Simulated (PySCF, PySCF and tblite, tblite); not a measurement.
# C₅H₇FO₂: a path driven as a shift of bonds, and NMR exchange

How fast is a shift of bonds in C₅H₇FO₂ (`CC(=O)/C(F)=C(/C)O`), and when do the exchanging lines merge?

Programs: PySCF 2.14.0 with density-fitted response routines of our own, and tblite 0.8.0. All values are computed, except where a source is named. Atoms count from 0 throughout.

### Step 1. The starting structure

15 atoms, charge 0, multiplicity 1; geometry from: force field or distance geometry start.

Bonds of the start (Å): C0–C1 1.49, C0–H10 1.09, C0–H8 1.10, C0–H9 1.10, C1–C3 1.49, C1–O2 1.23, C3–C5 1.34, C3–F4 1.35, C5–C6 1.50, C5–O7 1.39, C6–H11 1.09, C6–H12 1.09, C6–H13 1.10, O7–H14 0.99.

### Step 2. GFN2-xTB relaxation, start minimum

Job settings and geometry (Å):

```
{"job": {"xc": "GFN2-xTB", "basis": "xTB", "kind": "relax"}, "charge": 0, "multiplicity": 1}
C     -2.482700    -0.116100    -0.829200
C     -1.263300     0.549100    -0.283200
O     -1.249800     1.708400     0.125700
C     -0.014700    -0.260800    -0.243700
F     -0.132300    -1.527700    -0.703400
C      1.151800     0.192900     0.230100
C      2.402800    -0.632700     0.261600
O      1.333300     1.481200     0.732800
H     -3.357300     0.513500    -0.624300
H     -2.656300    -1.082500    -0.341900
H     -2.389900    -0.241700    -1.910500
H      3.183200    -0.163900    -0.330400
H      2.237300    -1.642200    -0.120800
H      2.767300    -0.733900     1.291600
H      0.466100     1.964500     0.669700
```

Command:

```
$ OMP_NUM_THREADS=1 python ens_run.py task.json out
```

One launch serves the whole session.

What it wrote:

```text
step      E/eV     max force
  0    -737.98076    2.494
  1    -738.08556    1.115
  2    -738.10610    0.428
  3    -738.11508    0.349
  4    -738.12350    0.230
  5    -738.12781    0.228
  6    -738.13177    0.190
  7    -738.13393    0.106
  8    -738.13513    0.085
  9    -738.13650    0.106
 10    -738.13820    0.126
 11    -738.13966    0.119
 12    -738.14042    0.067
 13    -738.14075    0.044
 14    -738.14097    0.044
 15    -738.14113    0.031
 16    -738.14121    0.019
 17    -738.14126    0.018
 18    -738.14130    0.020
 19    -738.14133    0.015
 20    -738.14136    0.016
 21    -738.14138    0.017
 22    -738.14141    0.017
 23    -738.14144    0.018
 24    -738.14147    0.015
 25    -738.14149    0.010
 26    -738.14152    0.014
 27    -738.14156    0.019
 28    -738.14161    0.021
 29    -738.14167    0.020
 30    -738.14173    0.020
 31    -738.14178    0.017
 32    -738.14181    0.014
 33    -738.14183    0.012
 34    -738.14185    0.010
 35    -738.14187    0.012
 36    -738.14189    0.017
 37    -738.14193    0.018
 38    -738.14198    0.019
 39    -738.14204    0.021
 40    -738.14213    0.025
 41    -738.14227    0.034
 42    -738.14246    0.036
 43    -738.14263    0.037
 44    -738.14277    0.036
 45    -738.14293    0.028
 46    -738.14299    0.037
 47    -738.14305    0.018
 48    -738.14307    0.017
 49    -738.14310    0.013
 50    -738.14312    0.012
 51    -738.14313    0.006
 52    -738.14314    0.004
 53    -738.14314    0.005
 54    -738.14314    0.005
 55    -738.14315    0.005
 56    -738.14315    0.006
 57    -738.14316    0.005
 58    -738.14316    0.005
 59    -738.14316    0.006
 60    -738.14317    0.007
 61    -738.14317    0.008
 62    -738.14318    0.008
 63    -738.14318    0.006
 64    -738.14318    0.004
 65    -738.14318    0.002
```

Gain 0.162 eV; displacement 0.09 Å root mean square.

### Step 3. Relaxed scan, to the middle

Job settings and geometry (Å):

```
{"job": {"xc": "GFN2-xTB", "basis": "xTB", "coordinate": [["d", [14, 7], 1], ["d", [14, 2], -1]], "kind": "drive"}, "charge": 0, "multiplicity": 1}
C     -2.470457    -0.094915    -0.815677
C     -1.240511     0.549314    -0.249623
O     -1.229661     1.700333     0.188016
C     -0.037417    -0.248557    -0.237273
F     -0.123274    -1.514785    -0.735830
C      1.158950     0.197271     0.238240
C      2.400491    -0.629158     0.244841
O      1.281868     1.420374     0.729682
H     -3.306924     0.595992    -0.767845
H     -2.699328    -0.999287    -0.254556
H     -2.285504    -0.386775    -1.848118
H      3.166471    -0.129613    -0.345858
H      2.210753    -1.618103    -0.158956
H      2.773139    -0.710287     1.264380
H      0.396991     1.876187     0.672818
```

What it wrote:

```text
point  coordinate     E/eV
  0     -0.543     -738.12444
  1     -0.374     -738.07218
  2     -0.195     -738.00352
  3     -0.001     -737.96551
```

The highest point is number 3, 3.7 kcal/mol above the first.

### Step 4. Relaxed scan, from the middle, back

Job settings and geometry (Å):

```
{"job": {"xc": "GFN2-xTB", "basis": "xTB", "coordinate": [["d", [14, 7], 1], ["d", [14, 2], -1]], "kind": "drive"}, "charge": 0, "multiplicity": 1}
C     -2.453697    -0.051205    -0.800182
C     -1.172765     0.493740    -0.257933
O     -1.121049     1.681106     0.200311
C     -0.017505    -0.294840    -0.251636
F     -0.086953    -1.563889    -0.743927
C      1.187534     0.205141     0.246385
C      2.430423    -0.623709     0.252314
O      1.219829     1.397923     0.700928
H     -3.238794     0.694007    -0.712947
H     -2.729412    -0.951363    -0.252789
H     -2.318058    -0.331322    -1.844041
H      3.196309    -0.126571    -0.340915
H      2.239041    -1.614521    -0.146740
H      2.804865    -0.701855     1.271245
H      0.059879     1.798822     0.551769
```

What it wrote:

```text
point  coordinate     E/eV
  0     -0.100     -737.97760
  1     -0.195     -738.00386
  2     -0.286     -738.03733
  3     -0.374     -738.07180
  4     -0.460     -738.10181
  5     -0.543     -738.12403
  6     -0.627     -738.13861
  7     -0.709     -738.14251
```

### Step 5. Relaxed scan, from the middle, on

job is that of step 4.

What it wrote:

```text
point  coordinate     E/eV
  0      0.094     -737.97059
  1      0.190     -737.99073
  2      0.282     -738.01958
  3      0.371     -738.05059
  4      0.457     -738.07770
  5      0.541     -738.09760
  6      0.625     -738.10918
  7      0.708     -738.11117
```

### Step 6. Nudged elastic band, leg 1

Job settings and geometry (Å):

```
{"job": {"xc": "GFN2-xTB", "basis": "xTB", "kind": "neb"}, "charge": 0, "multiplicity": 1}
C     -2.470662    -0.092113    -0.823115
C     -1.239372     0.551041    -0.258639
O     -1.227423     1.701973     0.179407
C     -0.036936    -0.247749    -0.246828
F     -0.123319    -1.513388    -0.746801
C      1.158928     0.196210     0.231809
C      2.399524    -0.631620     0.240297
O      1.281865     1.418578     0.724961
H     -3.307711     0.597610    -0.768231
H     -2.696061    -0.999928    -0.266121
H     -2.289875    -0.378041    -1.857989
H      3.161675    -0.141657    -0.363370
H      2.205768    -1.625774    -0.148556
H      2.779567    -0.698449     1.258035
H      0.397199     1.875059     0.667051
```

What it wrote:

```text
image   E - E0 / eV
  0       0.0000
  1       0.1776
  2       0.0284
  3       0.0154
  4       0.0057
  5       0.0017
  6      -0.0000
```

The highest point is number 1, 4.1 kcal/mol above the first.

### Step 7. Saddle search, leg 1

Job settings and geometry (Å):

```
{"job": {"xc": "GFN2-xTB", "basis": "xTB", "kind": "saddle"}, "charge": 0, "multiplicity": 1}
C     -2.456982    -0.049051    -0.657709
C     -1.170420     0.485246    -0.119472
O     -1.120956     1.674917     0.342282
C     -0.014608    -0.298517    -0.113855
F     -0.074857    -1.567610    -0.607488
C      1.190866     0.204887     0.388459
C      2.434374    -0.624908     0.395550
O      1.219556     1.393513     0.845712
H     -3.228327     0.709861    -0.567797
H     -2.745537    -0.943081    -0.107398
H     -2.331354    -0.332369    -1.701484
H      3.201119    -0.134408    -0.202425
H      2.240842    -1.616981     0.000801
H      2.814665    -0.698214     1.413111
H      0.041618     1.796715     0.691715
```

What it wrote:

```text
step      E/eV     max force
  0    -737.96556   0.0715
  1    -737.96565   0.0105
  2    -737.96561   0.0870
  3    -737.96577   0.0262
  4    -737.96589   0.0552
  5    -737.96587   0.0024
  6    -737.84882   1.5424
  7    -737.96192   0.3738
  8    -737.96628   0.0898
  9    -737.96654   0.0095
 10    -737.96667   0.0566
 11    -737.96682   0.0366
 12    -737.96668   0.0055
 13    -737.96686   0.0146
 14    -737.96706   0.0239
 15    -737.96728   0.0185
 16    -737.96755   0.0417
 17    -737.96742   0.0085
 18    -737.96762   0.0114
 19    -737.96780   0.0175
 20    -737.96799   0.0164
 21    -737.96825   0.0196
 22    -737.96854   0.0124
 23    -737.96885   0.0403
 24    -737.96869   0.0073
 25    -737.96889   0.0135
 26    -737.96907   0.0157
 27    -737.96927   0.0083
 28    -737.96951   0.0199
 29    -737.96970   0.0412
 30    -737.96995   0.0362
 31    -737.97022   0.0412
 32    -737.97050   0.0273
 33    -737.97064   0.0605
 34    -737.97065   0.0108
 35    -737.97078   0.0256
 36    -737.97089   0.0312
 37    -737.97104   0.0168
 38    -737.97112   0.0369
 39    -737.97120   0.0108
 40    -737.97104   0.0830
 41    -737.97125   0.0131
 42    -737.97131   0.0073
 43    -737.97132   0.0296
 44    -737.97133   0.0037
 45    -737.97135   0.0108
 46    -737.97137   0.0122
 47    -737.97140   0.0065
 48    -737.97141   0.0131
 49    -737.97142   0.0044
lowest wavenumbers (cm-1): -1222.2 25.2 39.7 100.5 187.3 245.5
```

Point group C2v; 1 imaginary mode, 1222i cm⁻¹, carried by H14. Steps downhill from it reached both ends.

### Step 8. DFT refinement, start: B3LYP-D3(BJ)/def2-SVP

Job settings and geometry (Å):

```
{"job": {"xc": "B3LYP", "basis": "def2-SVP", "kind": "refine"}, "charge": 0, "multiplicity": 1}
C     -2.470457    -0.094915    -0.815677
C     -1.240511     0.549314    -0.249623
O     -1.229661     1.700333     0.188016
C     -0.037417    -0.248557    -0.237273
F     -0.123274    -1.514785    -0.735830
C      1.158950     0.197271     0.238240
C      2.400491    -0.629158     0.244841
O      1.281868     1.420374     0.729682
H     -3.306924     0.595992    -0.767845
H     -2.699328    -0.999287    -0.254556
H     -2.285504    -0.386775    -1.848118
H      3.166471    -0.129613    -0.345858
H      2.210753    -1.618103    -0.158956
H      2.773139    -0.710287     1.264380
H      0.396991     1.876187     0.672818
```

What it wrote:

```text
step      E/eV     max force
  0    -12101.48797   0.6598
  1    -12101.52275   0.1821
  2    -12101.52462   0.1292
  3    -12101.52452   0.0889
  4    -12101.52508   0.0384
  5    -12101.52501   0.0631
  6    -12101.52529   0.0175
  7    -12101.52530   0.0017
```

It took 1.8 min on 1 thread of Arm Neoverse V1, shared host; peak memory 0.6 GiB.

The energy fell by 0.037 eV, and the atoms moved 0.05 Å (root mean square).

DFT refinement, saddle of leg 1: B3LYP-D3(BJ)/def2-SVP:

Job settings and geometry (Å):

```
{"job": {"xc": "B3LYP", "basis": "def2-SVP", "kind": "refine"}, "charge": 0, "multiplicity": 1}
C     -2.468041    -0.077276    -0.584797
C     -1.164424     0.496755    -0.133986
O     -1.088165     1.723743     0.204124
C     -0.016321    -0.298030    -0.077162
F     -0.088276    -1.610832    -0.436780
C      1.204767     0.236486     0.342706
C      2.430014    -0.616230     0.404386
O      1.263092     1.465644     0.676474
H     -3.237937     0.687779    -0.551056
H     -2.743702    -0.912670     0.056519
H     -2.369073    -0.460928    -1.598894
H      3.283205    -0.013036     0.700418
H      2.611845    -1.073059    -0.566803
H      2.279300    -1.420824     1.122684
H      0.102180     1.864435     0.514159
```

What it wrote:

```text
step      E/eV     max force
  0    -12101.34160   0.7453
  1    -12101.38246   0.1465
  2    -12101.38406   0.0915
  3    -12101.38440   0.0130
```

Run time: 54 s. Hardware: 1 thread of Arm Neoverse V1, shared host; peak memory 0.6 GiB.

Relaxing gained 0.043 eV and moved the atoms by 0.06 Å on average (rms).

(Continued in part 2 of 2.)
